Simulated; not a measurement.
**AsH2 (SMILES [AsH2]) at 6 levels**

Aim: a comparison of 6 runs (U-r2SCAN/cc-pVTZ, U-r2SCAN0/cc-pVTZ, UHSE06/cc-pVTZ, USVWN5/cc-pVTZ, UBCCD(T)/cc-pVTZ, UCCSD/cc-pVTZ) of AsH2. 

The calculation is run with an electronic-structure code.

34 further runs of the same task are left out: 34 set aside as unsound or not needed.

## (1) The structure to begin with

AsH2: 3 atoms, total charge 0, spin state doublet. SMILES: `[AsH2]`. The As1–H2 distance was set to 2.747 Å, away from the relaxed value. At this shape a bond of the SMILES string is far longer than usual.

Bond lengths: As1–H3 1.526 Å.

## (2) The energy at U-r2SCAN/cc-pVTZ (run 1)

The input, job.yaml:

```yaml
basis:
  gaussian: {orbitals: cc-pVTZ}
crystal:
  periodic: [false, false, false]
  atoms:
    - {symbol: As, position_ang: [-1.576269, -0.047204, -0.861900]}
    - {symbol: H, position_ang: [0.680410, 0.795730, 0.459110]}
    - {symbol: H, position_ang: [-1.110049, -1.497794, -0.771430]}
hamiltonian: {xc: r2scan}
output: {orbitals: {seedname: orbitals}}
magnetization: {spin_polarized: true, initial_magnetization: 1}
accuracy: high
```

Run with:

```sh
$ dft run job.yaml --threads 1 --pin off --max-ram 3480MiB --events-out events.jsonl --progress --plain --runs-dir runs
```

Log:

```text
Warning: RAYON_NUM_THREADS=1 ignored (pool sized by the plan → 1); use --threads N
Functional definition: r2SCAN
  name "r2SCAN"
  parameter k0 = 0.174
  parameter k1 = 0.065
  parameter a1 = 4.9479
  exchange = r2scan_x(k0 = k0, k1 = k1, a1 = a1)
  correlation = r2scan_c
968 factors; integrals over basis functions are off by at most 4.4e-9 eV
mean field evaluation 1: about -60870.1723 eV, gradient 8.7e0 eV
mean field evaluation 2: about -60866.4007 eV, gradient 1.9e1 eV
mean field evaluation 4: about -60870.6458 eV, gradient 1.6e0 eV
mean field evaluation 8: about -60870.6323 eV, gradient 2.3e-1 eV
mean field evaluation 16: about -60871.0401 eV, gradient 3.7e-5 eV
mean field evaluation 32: about -60871.0401 eV, gradient 2.4e-4 eV
mean field evaluation 64: about -60869.9963 eV, gradient 5.5e-1 eV
mean field -60871.04007442 eV, -2236.9694628620 hartree, gradient 4.2e-8 eV, S^2 1.406485; 6 other end points of the search recorded, 0 dependent functions left out
reference -60871.04007705 eV, -2236.9694629587 hartree; 18, 17 occupied and 53, 54 virtual orbitals, 968 factors
Total energy: -60871.04007705 eV, -2236.9694629587 hartree
```

Run time: 11 s. Hardware: 1 thread of Intel Xeon 6975P-C (Granite Rapids), shared host; peak memory 0.22 GiB.

## (3) The energy at U-r2SCAN0/cc-pVTZ (run 2)

The input, job.yaml:

```yaml
crystal:
  periodic: [false, false, false]
  atoms:
    - symbol: As
      position_ang: [-1.576269, -0.047204, -0.861900]
    - symbol: H
      position_ang: [0.680410, 0.795730, 0.459110]
    - symbol: H
      position_ang: [-1.110049, -1.497794, -0.771430]
basis:
  gaussian: {orbitals: cc-pVTZ}
magnetization: {spin_polarized: true, initial_magnetization: 1}
hamiltonian: {xc: {name: r2SCAN0}}
accuracy: high
output: {orbitals: {seedname: orbitals}}
```

Run with:

```sh
$ dft run job.yaml --threads 1 --pin off --max-ram 3480MiB --events-out events.jsonl --progress --plain --runs-dir runs
```

Log:

```text
Warning: RAYON_NUM_THREADS=1 ignored (pool sized by the plan → 1); use --threads N
Functional definition: r2SCAN0
  name "r2SCAN0"
  parameter a = 0.25
[... 3 set-up lines as earlier in the session ...]
  exchange = (1 - a)*r2scan_x(k0 = k0, k1 = k1, a1 = a1) + a*exact_x
[... 1 set-up line as earlier in the session ...]
968 factors; integrals over basis functions are off by at most 4.4e-9 eV
mean field evaluation 1: about -60869.8505 eV, gradient 5.8e0 eV
mean field evaluation 2: about -60869.6210 eV, gradient 7.1e0 eV
mean field evaluation 4: about -60870.1022 eV, gradient 1.0e0 eV
mean field evaluation 8: about -60870.0569 eV, gradient 4.9e-2 eV
mean field evaluation 16: about -60870.7107 eV, gradient 9.7e-9 eV
mean field evaluation 32: about -60870.7107 eV, gradient 1.2e-3 eV
mean field evaluation 64: about -60869.6938 eV, gradient 2.0e-5 eV
mean field -60870.71066370 eV, -2236.9573572415 hartree, gradient 2.6e-8 eV, S^2 1.477170; 6 other end points of the search recorded, 0 dependent functions left out
reference -60870.71066570 eV, -2236.9573573148 hartree; 18, 17 occupied and 53, 54 virtual orbitals, 968 factors
Total energy: -60870.71066570 eV, -2236.9573573148 hartree
```

It took 17 s on 1 thread of Intel Xeon 6975P-C (Granite Rapids), shared host; peak memory 0.28 GiB.

Runs 3 to 4 aren't shown in full; the table further down has their settings and results.

## (4) A single-point energy at UBCCD(T)/cc-pVTZ (run 5)

Changes to job.yaml since step 3:

```diff
@@ -12,4 +12,4 @@
 magnetization: {spin_polarized: true, initial_magnetization: 1}
-hamiltonian: {xc: {name: r2SCAN0}}
+correlation: {method: bccd_t, frozen_orbitals: {As: 9, H: 0}}
 accuracy: high
-output: {orbitals: {seedname: orbitals}}
+scf: {omitted_lower_state_checks: [cluster_reference, increment]}
```

Run with:

```sh
$ dft run job.yaml --threads 1 --pin off --max-ram 3480MiB --events-out events.jsonl --progress --plain --runs-dir runs
```

Log:

```text
Warning: RAYON_NUM_THREADS=1 ignored (pool sized by the plan → 1); use --threads N
[... 15 lines left out ...]
9 core orbitals not correlated: weight in the atoms' cores, before any rotation towards them, 1.000 or more for the frozen orbitals, at most 0.000 for the correlated occupied ones
[... 37 lines left out ...]
Total energy: -60831.31062230 eV, -2235.5094324262 hartree
Checks for a lower state left out: cluster_reference, increment
```

It took 11 s on 1 thread of Intel Xeon 6975P-C (Granite Rapids), shared host; peak memory 0.48 GiB.

## (5) The energy at UCCSD/cc-pVTZ (run 6)

The input, in.yaml:

```yaml
basis:
  gaussian:
    orbitals: cc-pVTZ
crystal:
  periodic: [false, false, false]
  atoms:
    - {symbol: As, position_ang: [-1.576269, -0.047204, -0.861900]}
    - {symbol: H, position_ang: [0.680410, 0.795730, 0.459110]}
    - {symbol: H, position_ang: [-1.110049, -1.497794, -0.771430]}
magnetization:
  spin_polarized: true
  initial_magnetization: 1
correlation:
  method: ccsd
  frozen_orbitals: {As: 9, H: 0}
accuracy: high
scf:
  omitted_lower_state_checks: [cluster_reference, increment]
```

Run with:

```sh
$ dft run in.yaml --threads 1 --pin off --max-ram 3480MiB --events-out events.jsonl --progress --plain --runs-dir runs
```

Log:

```text
Warning: RAYON_NUM_THREADS=1 ignored (pool sized by the plan → 1); use --threads N
[... 15 lines left out ...]
9 core orbitals not correlated: weight in the atoms' cores, before any rotation towards them, 1.000 or more for the frozen orbitals, at most 0.000 for the correlated occupied ones
[... 38 lines left out ...]
Total energy: -60831.05688508 eV, -2235.5001077554 hartree
Checks for a lower state left out: cluster_reference, increment
```

Wall time 8.1 s (1 thread of Intel Xeon 6975P-C (Granite Rapids), shared host); peak memory 0.36 GiB.

## (6) Overview of the runs

```
run              level  frozen core orbitals   energy (Eh)  HOMO energy (eV)  LUMO energy (eV)   ⟨S²⟩  wall time
  1   U-r2SCAN/cc-pVTZ                     –  -2236.969463             -6.41             -3.66  1.406       11 s
  2  U-r2SCAN0/cc-pVTZ                     –  -2236.957357             -7.46             -2.75  1.477       17 s
  3     UHSE06/cc-pVTZ                     –  -2236.704250             -6.75             -3.41  1.443       10 s
  4     USVWN5/cc-pVTZ                     –  -2233.666455             -6.03             -4.66  1.030      1.7 s
  5   UBCCD(T)/cc-pVTZ                     9  -2235.509432                 –                 –  1.654       11 s
  6      UCCSD/cc-pVTZ                     9  -2235.500108                 –                 –  1.654      8.1 s
```

## (7) Outcome

| quantity | value |
| --- | --- |
| run 6: total energy | -2235.50011 Eh |
| run 6: correlation energy (9 core orbitals frozen) | -189.7 mEh |
| run 6: ⟨S²⟩ of the reference determinant | 1.654 |
| run 6: T1 diagnostic | 0.028 |

What this shows: Totals of different functionals can't be ranked against each other. Spin contamination of the reference: run 5 ⟨S²⟩ = 1.65, run 6 ⟨S²⟩ = 1.65, run 2 ⟨S²⟩ = 1.48, run 3 ⟨S²⟩ = 1.44, run 1 ⟨S²⟩ = 1.41, run 4 ⟨S²⟩ = 1.03. Where it is this large, the reference is a mixture of spin states, and values that rest on it are in doubt. All runs together took 60 s, the longest 17 s.
